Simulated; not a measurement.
# SiCl: the cost of one run

Program: an electronic-structure code. Level of theory: DFT PBE, scalar-relativistic, plane waves, PAW. These are calculated values, not measurements.

2 further runs of the same task are left out: 1 that didn't finish, 1 set aside as unsound or not needed.

**1. The starting structure**

It takes space group P6_3/mmc (No. 194, hexagonal). The conventional cell has a = 3.472 Å, b = 3.472 Å, c = 6.812 Å, α = 90.00°, β = 90.00°, γ = 120.00°. Around Si (site symmetry -3m) lie 6 Cl at 2.63 Å. Cl (site symmetry -6m2) has 6 Si at 2.63 Å as nearest neighbours.

Structure file:

```xyz
4
Lattice="3.4721 0.0000 0.0000 -1.7361 3.0070 0.0000 0.0000 0.0000 6.8116" Properties=species:S:1:pos:R:3 pbc="T T T"
Si    0.0000    0.0000    0.0000
Si    0.0000    0.0000    3.4058
Cl    0.0000    2.0046    1.7029
Cl    1.7361    1.0023    5.1087
```

Recipe of the guess: species swapped into a database cell of VP (P6_3/mmc, No. 194), with Si on the V sites and Cl on the P sites. Its size is a rough estimate.

**2. Probe: one point on a coarse mesh**

The input, input.yaml:

```yaml
crystal:
  lattice:
    - [3.47214624, 0.0, 0.0]
    - [-1.73607312, 3.00696685, 0.0]
    - [0.0, 0.0, 6.81157074]
  atoms:
    - { symbol: Si, position: [0.0, 0.0, 0.0] }
    - { symbol: Si, position: [0.0, 0.0, 0.5] }
    - { symbol: Cl, position: [0.33333333, 0.66666667, 0.25] }
    - { symbol: Cl, position: [0.66666667, 0.33333333, 0.75] }
basis:
  ecutwfc: 420
kpoints:
  mp_grid: { grid: [6, 6, 4] }
hamiltonian:
  xc: pbe
scf:
  occupations: { method: gaussian, width: 0.1 }
  lower_state_search: "off"
output:
  forces: true
  stress: true
  eigenvalues: true
```

Command:

```sh
dft run input.yaml --threads 1 --pin off --max-ram 2560MiB --backend cpu --events-out ev --progress --plain --runs-dir out
```

**Question.** How long does this run take on 1 thread of Arm Neoverse V2, shared host, and how much memory does it need?

About 1.3 s, with a peak of 0.3 GiB.
